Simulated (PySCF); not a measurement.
**Ways to converge the SCF of GaH**

Aim: find out which solver settings change the answer for GaH.

Program: PySCF 2.14.0. Level of theory: method and basis as typed in the scripts. These are calculated values, not measurements.

3 further runs of the same task are left out: 3 that didn't finish.

## Step 1: Starting geometry

GaH: 2 atoms, charge 0, spin multiplicity 1.

Bond lengths: Ga1–H2 1.525 Å.

## Step 2: The base run

input.py reads:

```python
from pyscf import gto, scf

mol = gto.M(
    atom='Ga 0 0 0; H 0 0 1.525',
    basis='jorge-dzp-dkh',
    charge=0,
    spin=0,
    verbose=4,
)
mf = scf.RHF(mol)
mf = mf.sfx2c1e()
mf = mf.density_fit(auxbasis='def2-universal-jkfit')
mf.kernel()
mf.stability(internal=True, external=True)
mf.dip_moment()
print('orbital energies (hartree):', mf.mo_energy[..., max(0, mol.nelec[1]-3):mol.nelec[0]+3].round(4))
```

On the command line:

```sh
$ python input.py
```

The log of this run is left out.

It gives: E(SCF) = -1942.640589 Eh, 8 cycles, μ = 0.33 D, internal stable; real -> complex stable; RHF/RKS -> UHF/UKS stable.

The bond length is a typed value, not an optimised one.

## Step 3: Initial guess 1e

Edit 1 changes initial guess: minao → 1e.

input.py: that of step 2 with these lines changed.

```diff
@@ -12,2 +12,3 @@
 mf = mf.density_fit(auxbasis='def2-universal-jkfit')
+mf.init_guess = '1e'
 mf.kernel()
```

On the command line:

```sh
$ python input.py
```

Output:

```text
PySCF version 2.14.0

[INPUT] verbose = 4
[INPUT] num. atoms = 2
[INPUT] num. electrons = 32
[INPUT] charge = 0
[INPUT] spin (= nelec alpha-beta = 2S) = 0
[INPUT] symmetry False subgroup None
[INPUT] Mole.unit = angstrom
[INPUT] Symbol           X                Y                Z      unit          X                Y                Z       unit  Magmom
[INPUT]  1 Ga     0.000000000000   0.000000000000   0.000000000000 AA    0.000000000000   0.000000000000   0.000000000000 Bohr   0.0
[INPUT]  2 H      0.000000000000   0.000000000000   1.525000000000 AA    0.000000000000   0.000000000000   2.881832339962 Bohr   0.0

nuclear repulsion = 10.7570449432918
number of shells = 20
number of NR pGTOs = 90
number of NR cGTOs = 48
basis = jorge-dzp-dkh
ecp = {}

******** <class 'pyscf.df.df_jk.DFsfX2C1eRHF'> ********
method = DFsfX2C1eRHF
initial guess = 1e
damping factor = 0
level_shift factor = 0
DIIS = <class 'pyscf.scf.diis.CDIIS'>
diis_start_cycle = 1
diis_space = 8
diis_damp = 0
SCF conv_tol = 1e-09
SCF conv_tol_grad = None
SCF max_cycles = 50
direct_scf = False

******** <class 'pyscf.x2c.sfx2c1e.SpinFreeX2CHelper'> ********
approx = 1e
xuncontract = 1
Set gradient conv threshold to 3.16228e-05
Initial guess from hcore.

WARN: HOMO -30.3402623193235 == LUMO -30.34026231929

******** <class 'pyscf.df.df.DF'> ********
auxbasis = def2-universal-jkfit
init E= -1781.90983995701

WARN: HOMO 1.41812686844275 == LUMO 1.41873926657752

cycle= 1 E= -1815.88047970473  delta_E=  -34  |g|= 35.6  |ddm|= 45.1
  HOMO = -4.69703347087536  LUMO = -4.68862067998114  gap/eV = 0.22892
cycle= 2 E= -1920.293448953  delta_E= -104  |g|= 25.6  |ddm|= 41.9
  HOMO = -0.958588622072741  LUMO = -0.858053486090674  gap/eV = 2.73570
cycle= 3 E= -1938.57150107528  delta_E= -18.3  |g|= 5.89  |ddm|= 6.09
  HOMO = -0.0308969850895061  LUMO = 0.0402678407191358  gap/eV = 1.93649
cycle= 4 E= -1941.84094441343  delta_E= -3.27  |g|= 3.38  |ddm|= 8.14
  HOMO = -0.161153317633454  LUMO = 0.0564707490390673  gap/eV = 5.92185
cycle= 5 E= -1942.57450826267  delta_E= -0.734  |g|= 0.719  |ddm|= 1.83
  HOMO = -0.297187755792513  LUMO = 0.0370940221486906  gap/eV = 9.09627
cycle= 6 E= -1942.63917053814  delta_E= -0.0647  |g|= 0.0624  |ddm|= 1.11
  HOMO = -0.289382332345391  LUMO = 0.0490655236172855  gap/eV = 9.20964
cycle= 7 E= -1942.64051560279  delta_E= -0.00135  |g|= 0.0116  |ddm|= 0.185
  HOMO = -0.289024778174961  LUMO = 0.0493944447157695  gap/eV = 9.20886
cycle= 8 E= -1942.64058590188  delta_E= -7.03e-05  |g|= 0.00224  |ddm|= 0.0447
  HOMO = -0.289021152431413  LUMO = 0.0490891726709701  gap/eV = 9.20045
cycle= 9 E= -1942.64058904102  delta_E= -3.14e-06  |g|= 0.000423  |ddm|= 0.0103
  HOMO = -0.28909334450339  LUMO = 0.0490208190535461  gap/eV = 9.20056
cycle= 10 E= -1942.64058913537  delta_E= -9.43e-08  |g|= 6.94e-05  |ddm|= 0.00207
  HOMO = -0.289083659994938  LUMO = 0.0490238538552518  gap/eV = 9.20037
cycle= 11 E= -1942.64058913849  delta_E= -3.12e-09  |g|= 2.19e-05  |ddm|= 0.000454
  HOMO = -0.289085364665896  LUMO = 0.0490233544755033  gap/eV = 9.20041
cycle= 12 E= -1942.64058913861  delta_E= -1.2e-10  |g|= 1.93e-06  |ddm|= 8.8e-05
  HOMO = -0.289084986486177  LUMO = 0.0490236004233023  gap/eV = 9.20040
Extra cycle  E= -1942.64058913861  delta_E= -1.59e-12  |g|= 6.75e-07  |ddm|= 6.4e-06
converged SCF energy = -1942.64058913861
rhf_internal: lowest eigs of H = [0.56269377 0.56269391 1.44937087]
<class 'pyscf.df.df_jk.DFsfX2C1eRHF'> wavefunction is stable in the internal stability analysis
rhf_real2complex: lowest eigs of H = [0.09263528 0.09263534 0.27805994]
<class 'pyscf.df.df_jk.DFsfX2C1eRHF'> wavefunction is stable in the real -> complex stability analysis
rhf_external: lowest eigs of H = [0.01370041 0.01370207 0.15915118]
<class 'pyscf.df.df_jk.DFsfX2C1eRHF'> wavefunction is stable in the RHF/RKS -> UHF/UKS stability analysis
Dipole moment(X, Y, Z, Debye): -0.00000,  0.00000,  0.32826
orbital energies (hartree): [-1.142  -0.5373 -0.2891  0.049   0.049   0.2089]
```

Wall time 2.2 s (1 thread, shared host).

This run: E(SCF) = -1942.640589 Eh (no change), 12 cycles, μ = 0.33 D, internal stable; real -> complex stable; RHF/RKS -> UHF/UKS stable.

## Step 4: Point-group symmetry on

Edit 2 changes point-group symmetry: off → on.

input.py: that of step 2 with these lines changed.

```diff
@@ -7,2 +7,3 @@
     spin=0,
+    symmetry=True,
     verbose=4,
```

On the command line:

```sh
$ python input.py
```

Output:

```text
[... 7 set-up lines left out, the same as in an earlier log ...]
[INPUT] symmetry True subgroup None
[... 6 set-up lines left out, the same as in an earlier log ...]
point group symmetry = Coov
symmetry origin: [0.         0.         0.09005726]
symmetry axis x: [1. 0. 0.]
symmetry axis y: [0. 1. 0.]
symmetry axis z: [0. 0. 1.]
num. orbitals of irrep A1 = 20
num. orbitals of irrep E1x = 10
num. orbitals of irrep E1y = 10
num. orbitals of irrep E2x = 3
num. orbitals of irrep E2y = 3
num. orbitals of irrep E3x = 1
num. orbitals of irrep E3y = 1
[... 6 set-up lines left out, the same as in an earlier log ...]
******** <class 'pyscf.df.df_jk.DFsfX2C1eSymAdaptedRHF'> ********
method = DFsfX2C1eSymAdaptedRHF
initial guess = minao
[... 14 set-up lines left out, the same as in an earlier log ...]
Freeze 0 electrons in irreps []
    32 free electrons in irreps A1 E1x E1y E2x E2y E3x E3y
[... 1 set-up line left out, the same as in an earlier log ...]
Initial guess from minao.
[... 2 set-up lines left out, the same as in an earlier log ...]
init E= -1942.43905397607
HOMO (A1) = -0.170315585120306  LUMO (E1y) = 0.0171606491621787  gap/eV = 5.10149
cycle= 1 E= -1942.63404792386  delta_E= -0.195  |g|= 0.134  |ddm|= 1.45
HOMO (A1) = -0.291519378094508  LUMO (E1y) = 0.0436587061488893  gap/eV = 9.12066
cycle= 2 E= -1942.63997902112  delta_E= -0.00593  |g|= 0.0667  |ddm|= 0.297
HOMO (A1) = -0.289069397061756  LUMO (E1y) = 0.0480021005339779  gap/eV = 9.17218
cycle= 3 E= -1942.64047116766  delta_E= -0.000492  |g|= 0.0264  |ddm|= 0.0597
HOMO (A1) = -0.288995751857034  LUMO (E1y) = 0.0492323374084975  gap/eV = 9.20366
cycle= 4 E= -1942.64058220132  delta_E= -0.000111  |g|= 0.00356  |ddm|= 0.0379
HOMO (A1) = -0.289061307155364  LUMO (E1y) = 0.0490778943448049  gap/eV = 9.20124
cycle= 5 E= -1942.64058892098  delta_E= -6.72e-06  |g|= 0.000689  |ddm|= 0.0132
HOMO (A1) = -0.289078856781024  LUMO (E1y) = 0.0490341213208723  gap/eV = 9.20052
cycle= 6 E= -1942.64058913191  delta_E= -2.11e-07  |g|= 0.000127  |ddm|= 0.00252
HOMO (A1) = -0.289085874519645  LUMO (E1y) = 0.0490232051257919  gap/eV = 9.20042
cycle= 7 E= -1942.64058913838  delta_E= -6.46e-09  |g|= 2.13e-05  |ddm|= 0.000406
HOMO (A1) = -0.289085194993709  LUMO (E1y) = 0.0490234446621969  gap/eV = 9.20040
cycle= 8 E= -1942.64058913861  delta_E= -2.33e-10  |g|= 4.33e-06  |ddm|= 8.34e-05
HOMO (A1) = -0.289085030253464  LUMO (E1y) = 0.049023603611289  gap/eV = 9.20040
Extra cycle  E= -1942.64058913861  delta_E= -5.46e-12  |g|= 1.32e-06  |ddm|= 1.29e-05
converged SCF energy = -1942.64058913861
rhf_internal: lowest eigs of H = [1.44936203 1.5930763  2.17162943]
<class 'pyscf.df.df_jk.DFsfX2C1eSymAdaptedRHF'> wavefunction is stable in the internal stability analysis
rhf_real2complex: lowest eigs of H = [0.27805738 0.3734839  0.48148949]
<class 'pyscf.df.df_jk.DFsfX2C1eSymAdaptedRHF'> wavefunction is stable in the real -> complex stability analysis
rhf_external: lowest eigs of H = [0.15914709 0.31581594 0.3914209 ]
<class 'pyscf.df.df_jk.DFsfX2C1eSymAdaptedRHF'> wavefunction is stable in the RHF/RKS -> UHF/UKS stability analysis
Dipole moment(X, Y, Z, Debye): -0.00000,  0.00000,  0.32826
orbital energies (hartree): [-1.142  -0.5373 -0.2891  0.049   0.049   0.2089]
```

Run time: 2.1 s. Hardware: 1 thread, shared host.

This run: E(SCF) = -1942.640589 Eh (no change), 8 cycles, μ = 0.33 D, internal stable; real -> complex stable; RHF/RKS -> UHF/UKS stable (within the imposed point group only).

With symmetry on, only rotations that keep the point group are tested. A lower solution that breaks the symmetry may exist.

## Step 5: Convergence threshold 1e-11 hartree

Edit 3 changes convergence threshold: default → 1e-11 hartree.

input.py: that of step 2 with these lines changed.

```diff
@@ -12,2 +12,3 @@
 mf = mf.density_fit(auxbasis='def2-universal-jkfit')
+mf.conv_tol = 1e-11
 mf.kernel()
```

On the command line:

```sh
$ python input.py
```

Output:

```text
[... 29 set-up lines left out, the same as in an earlier log ...]
SCF conv_tol = 1e-11
[... 7 set-up lines left out, the same as in an earlier log ...]
Set gradient conv threshold to 3.16228e-06
[... 3 set-up lines left out, the same as in an earlier log ...]
init E= -1942.43905397607
  HOMO = -0.17031558512111  LUMO = 0.0171606491465201  gap/eV = 5.10149
cycle= 1 E= -1942.63404792386  delta_E= -0.195  |g|= 0.134  |ddm|= 1.45
  HOMO = -0.291519378094908  LUMO = 0.0436587061332683  gap/eV = 9.12066
cycle= 2 E= -1942.63997902112  delta_E= -0.00593  |g|= 0.0667  |ddm|= 0.297
  HOMO = -0.28906939706208  LUMO = 0.048002100518413  gap/eV = 9.17218
cycle= 3 E= -1942.64047116766  delta_E= -0.000492  |g|= 0.0264  |ddm|= 0.0597
  HOMO = -0.288995751857309  LUMO = 0.0492323373928431  gap/eV = 9.20366
cycle= 4 E= -1942.64058220132  delta_E= -0.000111  |g|= 0.00356  |ddm|= 0.0379
  HOMO = -0.289061307155701  LUMO = 0.0490778943290651  gap/eV = 9.20124
cycle= 5 E= -1942.64058892098  delta_E= -6.72e-06  |g|= 0.000689  |ddm|= 0.0132
  HOMO = -0.289078856781343  LUMO = 0.0490341213052664  gap/eV = 9.20052
cycle= 6 E= -1942.64058913191  delta_E= -2.11e-07  |g|= 0.000127  |ddm|= 0.00252
  HOMO = -0.289085874520036  LUMO = 0.0490232051100635  gap/eV = 9.20042
cycle= 7 E= -1942.64058913838  delta_E= -6.46e-09  |g|= 2.13e-05  |ddm|= 0.000406
  HOMO = -0.289085194994095  LUMO = 0.0490234446464237  gap/eV = 9.20040
cycle= 8 E= -1942.64058913861  delta_E= -2.31e-10  |g|= 4.33e-06  |ddm|= 8.34e-05
  HOMO = -0.289084948184612  LUMO = 0.049023641444573  gap/eV = 9.20040
cycle= 9 E= -1942.64058913861  delta_E= -5e-12  |g|= 4.33e-07  |ddm|= 1.75e-05
  HOMO = -0.289084956027079  LUMO = 0.0490236292358771  gap/eV = 9.20040
Extra cycle  E= -1942.64058913861  delta_E= -2.05e-12  |g|= 1.72e-07  |ddm|= 1.34e-06
converged SCF energy = -1942.64058913861
rhf_internal: lowest eigs of H = [0.56269413 0.56269435 1.44936312]
<class 'pyscf.df.df_jk.DFsfX2C1eRHF'> wavefunction is stable in the internal stability analysis
rhf_real2complex: lowest eigs of H = [0.09263525 0.09263557 0.27808023]
<class 'pyscf.df.df_jk.DFsfX2C1eRHF'> wavefunction is stable in the real -> complex stability analysis
rhf_external: lowest eigs of H = [0.01369997 0.01370011 0.15915384]
<class 'pyscf.df.df_jk.DFsfX2C1eRHF'> wavefunction is stable in the RHF/RKS -> UHF/UKS stability analysis
Dipole moment(X, Y, Z, Debye): -0.00000,  0.00000,  0.32826
orbital energies (hartree): [-1.142  -0.5373 -0.2891  0.049   0.049   0.2089]
```

It took 2.3 s on 1 thread, shared host.

Result: E(SCF) = -1942.640589 Eh (no change), 9 cycles, μ = 0.33 D, internal stable; real -> complex stable; RHF/RKS -> UHF/UKS stable.

## Step 6: Comparison

```csv
run,E(SCF) (hartree),from base (eV),cycles,gap (eV),SCF dipole (D),after the SCF
base,-1942.640589,0,8,9.20,0.33,stable
initial guess 1e,-1942.640589,0.0000,12,9.20,0.33,stable
point-group symmetry on,-1942.640589,0.0000,8,9.20,0.33,stable (point group kept)
convergence threshold 1e-11 hartree,-1942.640589,0.0000,9,9.20,0.33,stable
```

Wall time on 1 thread, shared host, start-up included: base 2.3 s; initial guess 1e 2.2 s; point-group symmetry on 2.1 s; convergence threshold 1e-11 hartree 2.3 s.

Distance from each run's final energy (log10 hartree) by cycle:

```csv
run,cycle 1,cycle 2,cycle 3,cycle 5,cycle 8,cycle 12
base,-2.2,-3.2,-3.9,-6.7,< -11,done
initial guess 1e,2.1,1.3,0.6,-1.2,-5.5,< -11
point-group symmetry on,-2.2,-3.2,-3.9,-6.7,< -11,done
convergence threshold 1e-11 hartree,-2.2,-3.2,-3.9,-6.7,< -11,done
```

In words: The SCF energy stays the same, to the digits that matter, with initial guess 1e or point-group symmetry on or convergence threshold 1e-11 hartree. The base needs 8 cycles and the run with initial guess 1e needs 12.
